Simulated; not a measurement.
# PaH (rocksalt): how the settings move a single-point run, part 3 of 3

How sensitive is a single-point run of PaH (rocksalt) to its settings? A reference run comes first, then four runs with altered input.

Reference level DFT PBE, scalar-relativistic, plane waves, PAW. The steps go on from the part before.

### 5 Changing settings: starting moments

input.yaml reads:

```yaml
crystal:
  lattice:
    - [0.0, 2.4565433871, 2.4565433871]
    - [2.4565433871, 0.0, 2.4565433871]
    - [2.4565433871, 2.4565433871, 0.0]
  atoms:
    - { symbol: Pa, position: [0.5, 0.5, 0.5], spin: 4.0 }
    - { symbol: H, position: [0.0, 0.0, 0.0], spin: 1.0 }
basis:
  ecutwfc: 420
  ecutrho_ratio: 4
kpoints:
  mp_grid: { grid: [12, 12, 12] }
hamiltonian:
  xc: pbe
scf:
  occupations: { method: gaussian, width: 0.05 }
output:
  forces: true
  stress: true
magnetization:
  spin_polarized: true
```

On the command line:

```console
dft run input.yaml --threads 2 --pin off --max-ram 3072MiB --backend cpu --events-out ev --progress --plain --runs-dir out
```

Output, cut to the lines that bear on the results:

```text
Warning: where an SCF of this run starts from atoms to list the orders of its open shells, Pa (site 0, from 0) starts with 1.24 μB on its 5f shell and 1.76 μB on its 6d shell, in the place of the 4.00 μB that the deck gives it: its open shells can hold no more by Hund's first rule. To [...]
Warning: RAYON_NUM_THREADS=2 ignored (pool sized by the plan → 2); use --threads N
band count auto-derived: 17 (N_el = 14.0; filled up to band 7; 14 by the electrons, moments and atoms)
[...]
Pseudopotentials: kind: paw
Pseudopotential: Pa, paw, valence charge 13, recommended cutoff 420 eV (normal), Pa.paw
Pseudopotential: H, paw, valence charge 1, recommended cutoff 420 eV (normal), H.paw
Functional definition: PBE
[...]
WARN: the starting moments were not kept: the SCF closed with an absolute magnetisation of 2.1e-6 μB, where they sum to 5 μB in size (2 sites). That is at most 0.1 of that sum. Measured as dr2_m measures the in/out step, that magnetisation stands 1.4e-12 eV from none, at or under the [...]
Magnetization: 0.0000 μB (7.0000 up, 7.0000 down)
Absolute magnetization: 0.0000 μB (∫|ρ↑−ρ↓|, with the PAW one-centre terms)
Spin contamination: 0.0000 ħ² per cell (⟨S²⟩ above its minimum at these occupations)
Per-site moments (μB) at R_I (Å): [(1.2373406591296826e-6, 1.01332414717875), (4.467283788520508e-8, 1.01332414717875)]
Free energy (F): -13663.852673 eV
[...]
E sigma→0 (E₀):  -13663.850968 eV
Entropy (-TS):   -0.003412 eV (-1.706 meV/atom)
Fermi energy:    17.878976 eV
[...]
--- Forces (eV/Å), atoms counted from 1 ---
  atom   1  Pa     0.00000000    -0.00000000    -0.00000000
  atom   2  H     -0.00000000    -0.00000000    -0.00000000
[...]
--- Stress (GPa, compression-positive) ---
        0.129627       0.000000       0.000000
        0.000000       0.129627      -0.000000
        0.000000      -0.000000       0.129627
  P = ⅓ Tr σ = 0.1296 GPa (1.296 kbar)
```

It took 3.7 s on 2 threads of Arm Neoverse V2, shared host; peak memory 0.37 GiB.

With the changed spin start the energy stays within 0.5 meV/atom: no moment survives, so both runs end on the same non-magnetic state.

### 6 Changing settings: hubbard.sites [{species: Pa, l: f, u_eff: 4.0}], hubbard.double_counting fll, dispersion d4, mixing.algorithm msr1, mixing.beta 0.7

input.yaml reads:

```yaml
crystal:
  lattice:
    - [0.0, 2.4565433871, 2.4565433871]
    - [2.4565433871, 0.0, 2.4565433871]
    - [2.4565433871, 2.4565433871, 0.0]
  atoms:
    - { symbol: Pa, position: [0.5, 0.5, 0.5], spin: 2.0 }
    - { symbol: H, position: [0.0, 0.0, 0.0] }
basis:
  ecutwfc: 420
  ecutrho_ratio: 4
kpoints:
  mp_grid: { grid: [12, 12, 12] }
hamiltonian:
  xc: pbe
  hubbard: { sites: [{ species: Pa, l: f, u_eff: 4.0 }], double_counting: fll }
  dispersion: d4
scf:
  occupations: { method: gaussian, width: 0.05 }
  mixing: { algorithm: msr1, beta: 0.7 }
output:
  forces: true
  stress: true
  write_density: true
  write_potential: true
  elf: true
  volumetric_format: npy
magnetization:
  spin_polarized: true
```

On the command line:

```console
dft run input.yaml --threads 2 --pin off --max-ram 3072MiB --backend cpu --events-out ev --progress --plain --runs-dir out
```

Output, cut to the lines that bear on the results:

```text
Warning: RAYON_NUM_THREADS=2 ignored (pool sized by the plan → 2); use --threads N
Pa: projections on atomic orbitals take those of the free atom [Xe 4f14 5d10] 5f2 6s2 6p6 6d1 7s2, of charge +0.00 (hamiltonian.pseudopotentials.projection_atoms); the dataset's partial waves leave at most 6.5e-5 of an orbital's norm unspanned inside its sphere
[...]
Entropy (-TS):   -0.003057 eV (-1.529 meV/atom)
Fermi energy:    18.275638 eV
[...]
--- Forces (eV/Å), atoms counted from 1 ---
  atom   1  Pa     0.00000000    -0.00000000    -0.00000000
  atom   2  H     -0.00000000     0.00000000    -0.00000000
[...]
--- Stress (GPa, compression-positive) ---
        2.640332       0.000000       0.000000
       -0.000000       2.640332       0.000000
        0.000000      -0.000000       2.640332
  P = ⅓ Tr σ = 2.6403 GPa (26.403 kbar)
--- Band table (eV; the first three rows and the last of 144) ---
[...]
Occupation matrices written to <dir>
```

Run time: 9.4 s. Hardware: 2 threads of Arm Neoverse V2, shared host; peak memory 0.41 GiB.

Changing the Hubbard U, dispersion term and mixing moves the energy by +940.0 meV/atom, and the pressure goes from 0.1 to 2.6 GPa. The U term adds an energy of its own, so the shift says nothing about which run is better. The dispersion term itself accounts for -366.0 meV/atom of it.

### 7 Comparison

The summary covers parts 1 to 3.

```csv
run,ending,energy change,pressure (GPa),gap (eV),force (eV/Å),cycles,time
reference,converged,0,0.1,0.00,0.00,12,4 s
1: scf.algorithm density_mixing,converged,0.0 meV/atom,0.1,0.00,0.00,11,3.5 s
"2: starting moments, hubbard.sites [{species: Pa, l: f, u_eff: 3.0}], hubbard.double_counting fll",converged,+1.03 eV/atom (U changed: no physical gain or loss),4.6,0.00,0.00,35,8.6 s
3: starting moments,converged,0.0 meV/atom,0.1,0.00,0.00,14,3.7 s
"4: hubbard.sites [{species: Pa, l: f, u_eff: 4.0}], hubbard.double_counting fll, dispersion d4, mixing.algorithm msr1, mixing.beta 0.7",converged,+940.0 meV/atom (U changed: no physical gain or loss) (offset of the dispersion model),2.6,0.00,0.00,27,9.4 s
```

Times don't compare one to one where runs were asked for different outputs or read a saved state (see the inputs); cycles may leave out searches for a lower state.

Residual by cycle in the longest SCF loop of each run; runs are numbered as in the table. The quantity is the density residual dr2, in eV.

```csv
cycle,reference,run 1,run 2,run 3,run 4
1,1.23,1.24,3.63,0.893,4.11
3,0.00736,0.0056,0.368,0.234,0.203
5,0.00264,8.7e-4,0.0117,0.00485,0.0159
8,2.1e-6,7.3e-8,0.00248,6.3e-5,1.1e-4
10,5.4e-8,3.7e-8,6.9e-4,1.2e-6,5.8e-5
12,1.4e-9,-,0.00227,2.5e-9,1.1e-5
14,-,-,0.00212,2.2e-10,2.7e-8
16,-,-,0.00287,-,-
18,-,-,3.2e-5,-,-
21,-,-,3.5e-6,-,-
23,-,-,1.1e-6,-,-
25,-,-,1.0e-8,-,-
```

Of the converged runs whose energies compare with the reference's, none moves it noticeably. A changed U is a change of model: its shifts are not errors of convergence.
